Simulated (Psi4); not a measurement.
# [CuCl2]− (SMILES [Cl][Cu-][Cl]) at PBE/aug-cc-pVTZ (density fitting, sweep point 2), part 2 of 2

Psi4 1.11. Earlier steps stand in the parts before.

## (3) Doublet neutral CuCl2

Input file cl2cu.py:

```python
import psi4

psi4.set_memory('1600 MB')
psi4.set_num_threads(1)
psi4.core.set_output_file('cl2cu.out', False)

geom = psi4.geometry("""
0 2
Cu     0.00478101     0.00274010     0.00103935
Cl    -0.03174740    -0.03856931     3.93730107
Cl     0.02696639     0.03582921    -3.93835932
units au
symmetry c1
""")

psi4.set_options({
    'basis': 'aug-cc-pVTZ',
    'reference': 'uks',
    'puream': True,
    'scf_type': 'df',
    'dft_radial_points': 99,
    'dft_spherical_points': 590,
    'maxiter': 150,
})

result = psi4.energy('pbe')
print(f'total energy {result:.8f} hartree = {result * 27.211386:.5f} eV')
```

Command:

```
$ python cl2cu.py
```

cl2cu.out:

```text
=> Loading Basis Set <=

    Name: AUG-CC-PVTZ
    Role: ORBITAL
    Keyword: BASIS

         ---------------------------------------------------------
                                   SCF
                              UKS Reference
                        1 Threads,   1525 MiB Core
         ---------------------------------------------------------

  ==> Geometry <==

    Molecular point group: c1
    Full point group: Cs

    Geometry (in Bohr), charge = 0, multiplicity = 2:

       Center              X                  Y                   Z               Mass
    ------------   -----------------  -----------------  -----------------  -----------------
         CU          -0.004350905178     0.000825610518    -0.000000000000    62.929597720000
         CL           0.047897435983     3.937126822478     0.000000000000    34.968852682000
         CL          -0.040067590518    -3.938612582914    -0.000000000000    34.968852682000

  Running in c1 symmetry.

  Rotational constants: A =  26490.40241  B =      0.05550  C =      0.05550 [cm^-1]
  Rotational constants: A = 794162285.17948  B =   1663.89788  C =   1663.89439 [MHz]
  Nuclear repulsion =  287.065732315408184

  Charge       = 0
  Multiplicity = 2
  Electrons    = 63
  Nalpha       = 32
  Nbeta        = 31

  ==> Algorithm <==

  SCF Algorithm Type is DF.
  DIIS enabled.
  MOM disabled.
  Fractional occupation disabled.
  Guess Type is SAD.
  Energy threshold   = 1.00e-06
  Density threshold  = 1.00e-06
  Integral threshold = 1.00e-12

  ==> Primary Basis <==

  Basis Set: AUG-CC-PVTZ
    Blend: AUG-CC-PVTZ
    Number of shells: 57
    Number of basis functions: 193
    Number of Cartesian functions: 237
    Spherical Harmonics?: true
    Max angular momentum: 4

  ==> DFT Potential <==

   => LibXC <=

    Version 7.1.2

   => Composite Functional: PBE <=

    PBE GGA Exchange-Correlation Functional

    Deriv               =              1
    GGA                 =           TRUE
    Meta                =          FALSE

    Exchange Hybrid     =          FALSE
    MP2 Hybrid          =          FALSE

   => Exchange Functionals <=

    1.0000     XC_GGA_X_PBE

   => Correlation Functionals <=

    1.0000     XC_GGA_C_PBE

   => LibXC Density Thresholds  <==

    XC_GGA_C_PBE:  1.00E-12
    XC_GGA_X_PBE:  1.00E-15

   => Molecular Quadrature <=

    Radial Scheme          =       TREUTLER
    Pruning Scheme         =           NONE
    Nuclear Scheme         =       TREUTLER

    Blocking Scheme        =         OCTREE
    BS radius alpha        =              1
    Pruning alpha          =              1
    Radial Points          =             99
    Spherical Points       =            590
    Total Points           =         171485
    Total Blocks           =           1470
    Max Points             =            256
    Max Functions          =            193
    Weights Tolerance      =       1.00E-15

   => Loading Basis Set <=

    Name: (AUG-CC-PVTZ AUX)
    Role: JKFIT
    Keyword: DF_BASIS_SCF

  ==> Integral Setup <==

  DFHelper Memory: AOs need 0.167 GiB; user supplied 0.378 GiB.
  SCF_SUBTYPE=INCORE selected. In-core MEM_DF algorithm will be used.
  Using in-core AOs.

  ==> MemDFJK: Density-Fitted J/K Matrices <==

    J tasked:                   Yes
    K tasked:                    No
    wK tasked:                   No
    Memory [MiB]:               387
    Algorithm:                 Core
    Schwarz Cutoff:           1E-12
    Mask sparsity (%):       0.2953
    Fitting Condition:        1E-10

   => Auxiliary Basis Set <=

  Basis Set: (AUG-CC-PVTZ AUX)
    Blend: AUG-CC-PVTZ-JKFIT + DEF2-UNIVERSAL-JKFIT
    Number of shells: 142
    Number of basis functions: 556
    Number of Cartesian functions: 737
    Spherical Harmonics?: true
    Max angular momentum: 6

  Cached 100.0% of DFT collocation blocks in 0.739 [GiB].

  Minimum eigenvalue in the overlap matrix is 1.2461942337E-04.
  Reciprocal condition number of the overlap matrix is 1.9384966435E-05.
    Using symmetric orthogonalization.

  ==> Pre-Iterations <==

  SCF Guess: Superposition of Atomic Densities via on-the-fly atomic UHF (no occupation information).

   -------------------------
    Irrep   Nso     Nmo
   -------------------------
     A        193     193
   -------------------------
    Total     193     193
   -------------------------

  ==> Iterations <==

                           Total Energy        Delta E     RMS |[F,P]|

   @DF-UKS iter SAD: -2558.51293943340625   -2.55851e+03   0.00000e+00
   @DF-UKS iter   1: -2555.97503771096035    2.53790e+00   2.67512e-02 DIIS/ADIIS
   @DF-UKS iter   2: -2507.74321496608900    4.82318e+01   5.49978e-02 DIIS/ADIIS
   @DF-UKS iter   3: -2560.11326349422507   -5.23700e+01   5.96969e-03 DIIS/ADIIS
   @DF-UKS iter   4: -2528.05138134189656    3.20619e+01   3.80174e-02 DIIS/ADIIS
   @DF-UKS iter   5: -2559.55151112421527   -3.15001e+01   7.42312e-03 DIIS/ADIIS
   @DF-UKS iter   6: -2560.24937642814166   -6.97865e-01   4.43898e-03 DIIS/ADIIS
   @DF-UKS iter   7: -2560.42050033105124   -1.71124e-01   1.63735e-03 DIIS/ADIIS
   @DF-UKS iter   8: -2560.46048228848804   -3.99820e-02   9.38662e-04 DIIS/ADIIS
   @DF-UKS iter   9: -2560.46538867923846   -4.90639e-03   5.81471e-04 DIIS/ADIIS
   @DF-UKS iter  10: -2560.46544986553818   -6.11863e-05   5.69597e-04 DIIS/ADIIS
   @DF-UKS iter  11: -2560.46685379964811   -1.40393e-03   3.57258e-04 DIIS/ADIIS
   @DF-UKS iter  12: -2560.46750352621757   -6.49727e-04   2.47028e-04 DIIS/ADIIS
   @DF-UKS iter  13: -2560.46749774833415    5.77788e-06   2.57093e-04 DIIS/ADIIS
   @DF-UKS iter  14: -2560.46742191165959    7.58367e-05   2.29917e-04 DIIS/ADIIS
   @DF-UKS iter  15: -2560.46775944339288   -3.37532e-04   1.77181e-04 DIIS/ADIIS
   @DF-UKS iter  16: -2560.46787982160140   -1.20378e-04   1.24352e-04 DIIS/ADIIS
   @DF-UKS iter  17: -2560.46799667013420   -1.16849e-04   1.60609e-05 DIIS
   @DF-UKS iter  18: -2560.46799870994164   -2.03981e-06   3.96908e-06 DIIS
   @DF-UKS iter  19: -2560.46799883546828   -1.25527e-07   7.09302e-07 DIIS
  Energy and wave function converged.

  ==> Post-Iterations <==

   Electrons on quadrature grid:
      Nalpha   =   31.9999995749 ; deviation = -4.251e-07
      Nbeta    =   30.9999996066 ; deviation = -3.934e-07
      Ntotal   =   62.9999991815 ; deviation = -8.185e-07

   @Spin Contamination Metric:   1.835004432E-03
   @S^2 Expected:                7.500000000E-01
   @S^2 Observed:                7.518350044E-01
   @S   Expected:                5.000000000E-01
   @S   Observed:                5.000000000E-01

    Orbital Energies [Eh]
    ---------------------

    Alpha Occupied:

       1A   -321.592565     2A   -100.721181     3A   -100.721115
       4A    -38.380816     5A    -33.673875     6A    -33.673781
       7A    -33.655852     8A     -9.203034     9A     -9.202953
      10A     -7.025152    11A     -7.025074    12A     -7.022376
      13A     -7.022298    14A     -7.018042    15A     -7.017961
      16A     -4.231384    17A     -2.777372    18A     -2.774601
      19A     -2.741490    20A     -0.761642    21A     -0.753530
      22A     -0.406794    23A     -0.378015    24A     -0.351852
      25A     -0.338067    26A     -0.324937    27A     -0.318989
      28A     -0.318121    29A     -0.308881    30A     -0.293500
      31A     -0.291346    32A     -0.270310

    Alpha Virtual:

      33A     -0.065430    34A     -0.024415    35A     -0.019090
      36A      0.002953    37A      0.013801    38A      0.026511
      39A      0.028374    40A      0.055616    41A      0.062550
      42A      0.064656    43A      0.077046    44A      0.086132
      45A      0.094075    46A      0.094305    47A      0.095777
      48A      0.097392    49A      0.099591    50A      0.178796
      51A      0.183350    52A      0.185456    53A      0.186932
      54A      0.188039    55A      0.188077    56A      0.195001
      57A      0.229295    58A      0.263388    59A      0.263436
      60A      0.279528    61A      0.293350    62A      0.299018
      63A      0.309314    64A      0.329359    65A      0.335701
      66A      0.342753    67A      0.374279    68A      0.509363
      69A      0.509517    70A      0.509739    71A      0.516976
      72A      0.518054    73A      0.525302    74A      0.643630
      75A      0.653471    76A      0.654863    77A      0.679574
      78A      0.703600    79A      0.704549    80A      0.705590
      81A      0.707168    82A      0.714820    83A      0.732620
      84A      0.740155    85A      0.750707    86A      0.786416
      87A      0.798614    88A      0.808406    89A      0.873180
      90A      0.873184    91A      0.881605    92A      0.890421
      93A      0.921447    94A      0.921447    95A      0.930142
      96A      0.930143    97A      0.930330    98A      0.955587
      99A      1.041930   100A      1.042005   101A      1.157633
     102A      1.166533   103A      1.190787   104A      1.369038
     105A      1.369039   106A      1.430333   107A      1.443845
     108A      1.451297   109A      1.586578   110A      1.586587
     111A      1.610767   112A      1.816601   113A      1.825945
     114A      1.930258   115A      1.981558   116A      2.011016
     117A      2.011056   118A      2.033105   119A      2.047921
     120A      2.098971   121A      2.099160   122A      2.124910
     123A      2.125224   124A      2.207184   125A      2.220083
     126A      2.226061   127A      2.239805   128A      2.332762
     129A      2.344117   130A      2.366771   131A      2.386810
     132A      2.388085   133A      2.398669   134A      2.401319
     135A      2.615944   136A      2.615946   137A      2.620546
     138A      2.620551   139A      2.632169   140A      2.637450
     141A      2.641715   142A      2.683736   143A      2.684345
     144A      2.750379   145A      2.788082   146A      2.800116
     147A      2.912776   148A      2.924144   149A      3.083072
     150A      3.145741   151A      4.093350   152A      4.114189
     153A      4.192860   154A      4.192937   155A      4.274325
     156A      4.288798   157A      4.289386   158A      4.499499
     159A      4.605266   160A      4.624512   161A      5.634765
     162A      5.879577   163A      5.879589   164A      5.885679
     165A      5.885683   166A      5.901301   167A      5.901542
     168A      6.001905   169A      6.016981   170A      6.136973
     171A      6.139766   172A      6.527558   173A      7.660515
     174A      7.660532   175A      7.772981   176A      7.801891
     177A      8.443785   178A     13.716540   179A     13.716543
     180A     13.749323   181A     13.750379   182A     13.890167
     183A     13.923935   184A     14.025694   185A     16.194687
     186A     16.194935   187A     16.203749   188A     16.205504
     189A     16.210467   190A     16.210519   191A     16.251766
     192A     16.279971   193A     16.368680

    Beta Occupied:

       1A   -321.592459     2A   -100.719461     3A   -100.719395
       4A    -38.370214     5A    -33.663506     6A    -33.663282
       7A    -33.653062     8A     -9.201348     9A     -9.201266
      10A     -7.021296    11A     -7.021217    12A     -7.020305
      13A     -7.020225    14A     -7.016965    15A     -7.016883
      16A     -4.211635    17A     -2.751755    18A     -2.749165
      19A     -2.734721    20A     -0.751556    21A     -0.742973
      22A     -0.401525    23A     -0.344731    24A     -0.344627
      25A     -0.334222    26A     -0.309597    27A     -0.307708
      28A     -0.304986    29A     -0.304904    30A     -0.283985
      31A     -0.263010

    Beta Virtual:

      32A     -0.262170    33A     -0.063158    34A     -0.022250
      35A     -0.019521    36A      0.004272    37A      0.014779
      38A      0.027500    39A      0.028202    40A      0.056470
      41A      0.065237    42A      0.065904    43A      0.077920
      44A      0.087803    45A      0.095148    46A      0.095252
      47A      0.097167    48A      0.100094    49A      0.100372
      50A      0.184317    51A      0.184393    52A      0.186057
      53A      0.186347    54A      0.194619    55A      0.194897
      56A      0.197131    57A      0.232443    58A      0.269489
      59A      0.269764    60A      0.281968    61A      0.299610
      62A      0.299928    63A      0.311327    64A      0.330288
      65A      0.342487    66A      0.343424    67A      0.375295
      68A      0.509724    69A      0.509787    70A      0.519550
      71A      0.519878    72A      0.525172    73A      0.526433
      74A      0.648287    75A      0.664610    76A      0.665064
      77A      0.683714    78A      0.707195    79A      0.714175
      80A      0.714884    81A      0.715169    82A      0.715576
      83A      0.740423    84A      0.741412    85A      0.753887
      86A      0.790991    87A      0.807689    88A      0.809240
      89A      0.877049    90A      0.877245    91A      0.886973
      92A      0.890711    93A      0.930043    94A      0.930066
      95A      0.932686    96A      0.939137    97A      0.939162
      98A      0.961571    99A      1.047041   100A      1.047268
     101A      1.163560   102A      1.166585   103A      1.194718
     104A      1.368656   105A      1.368659   106A      1.433551
     107A      1.450437   108A      1.451613   109A      1.590718
     110A      1.590897   111A      1.617288   112A      1.824447
     113A      1.826370   114A      1.937326   115A      1.985343
     116A      2.015493   117A      2.015674   118A      2.050806
     119A      2.051081   120A      2.111321   121A      2.111757
     122A      2.137130   123A      2.137561   124A      2.222714
     125A      2.223157   126A      2.242588   127A      2.242754
     128A      2.334681   129A      2.347868   130A      2.370857
     131A      2.399368   132A      2.400666   133A      2.402890
     134A      2.404036   135A      2.632215   136A      2.632254
     137A      2.636805   138A      2.636843   139A      2.641432
     140A      2.647417   141A      2.647771   142A      2.694294
     143A      2.694634   144A      2.755185   145A      2.800856
     146A      2.801423   147A      2.925543   148A      2.925610
     149A      3.090067   150A      3.153103   151A      4.106904
     152A      4.117284   153A      4.197464   154A      4.197486
     155A      4.281751   156A      4.305834   157A      4.306290
     158A      4.509447   159A      4.626430   160A      4.628259
     161A      5.646086   162A      5.887535   163A      5.887542
     164A      5.892874   165A      5.892893   166A      5.914501
     167A      5.915095   168A      6.017452   169A      6.018976
     170A      6.142910   171A      6.145955   172A      6.533790
     173A      7.670289   174A      7.670404   175A      7.811466
     176A      7.813424   177A      8.452616   178A     13.726819
     179A     13.726834   180A     13.782561   181A     13.783209
     182A     13.928653   183A     13.932004   184A     14.040304
     185A     16.214816   186A     16.214851   187A     16.219142
     188A     16.219159   189A     16.230596   190A     16.231098
     191A     16.279463   192A     16.285308   193A     16.381056

    Final Occupation by Irrep:
              A
    DOCC [    31 ]
    SOCC [     1 ]
    NA   [    32 ]
    NB   [    31 ]

  @DF-UKS Final Energy: -2560.46799883546828

   => Energetics <=

    Nuclear Repulsion Energy =            287.0657323154081837
    One-Electron Energy =               -4127.9476762975618840
    Two-Electron Energy =                1403.3638534184694890
    DFT Exchange-Correlation Energy =    -122.9499082717837410
    Empirical Dispersion Energy =           0.0000000000000000
    VV10 Nonlocal Energy =                  0.0000000000000000
    Total Energy =                      -2560.4679988354682791

  UHF NO Occupations:
  HONO-2 :   30  A 1.9997744
  HONO-1 :   31  A 1.9996898
  HONO-0 :   32  A 1.0000000
  LUNO+0 :   33  A 0.0003102
  LUNO+1 :   34  A 0.0002256
  LUNO+2 :   35  A 0.0001026
  LUNO+3 :   36  A 0.0000770

Computation Completed

Properties will be evaluated at   0.000000,   0.000000,   0.000000 [a0]

Properties computed using the SCF density matrix

 Multipole Moments:

 ------------------------------------------------------------------------------------
     Multipole            Electronic (a.u.)      Nuclear  (a.u.)        Total (a.u.)
 ------------------------------------------------------------------------------------

 L = 1.  Multiply by 2.5417464519 to convert [e a0] to [Debye]
 Dipole X            :         -0.0099875            0.0069311           -0.0030564
 Dipole Y            :          0.0024548           -0.0013152            0.0011395
 Dipole Z            :         -0.0000060            0.0000000           -0.0000060
 Magnitude           :                                                    0.0032619

 ------------------------------------------------------------------------------------

	total time  =        151 seconds =       2.52 minutes
```

The script printed:

```text
total energy -2560.46799884 hartree = -69673.88306 eV
```

Wall time 2.6 min (1 thread of AMD EPYC, shared host); peak memory 1.6 GiB.

## (4) Results

This closing draws on all 2 parts.

At PBE/aug-cc-pVTZ (density fitting, sweep point 2):

| quantity | value |
| --- | --- |
| singlet [CuCl2]−: total energy | -2560.61029 Eh |
| singlet [CuCl2]−: HOMO energy | -0.50 eV |
| singlet [CuCl2]−: LUMO energy | 2.58 eV |
| singlet [CuCl2]−: HOMO–LUMO gap (to an unbound level, set by the basis) | 3.08 eV |
| doublet neutral CuCl2: total energy | -2560.46800 Eh |
| doublet neutral CuCl2: dipole moment | 0.01 D |
| doublet neutral CuCl2: HOMO energy (highest over α and β) | -7.16 eV |
| doublet neutral CuCl2: LUMO energy (lowest over α and β) | -7.13 eV |
| doublet neutral CuCl2: ⟨S²⟩ | 0.752 |
| vertical detachment energy (to the doublet neutral) | 3.872 eV |

What this shows: Removing an electron at fixed nuclei costs 3.87 eV (89 kcal/mol). −ε(HOMO) before ionisation, 0.50 eV, is 3.37 eV below this ionisation energy.
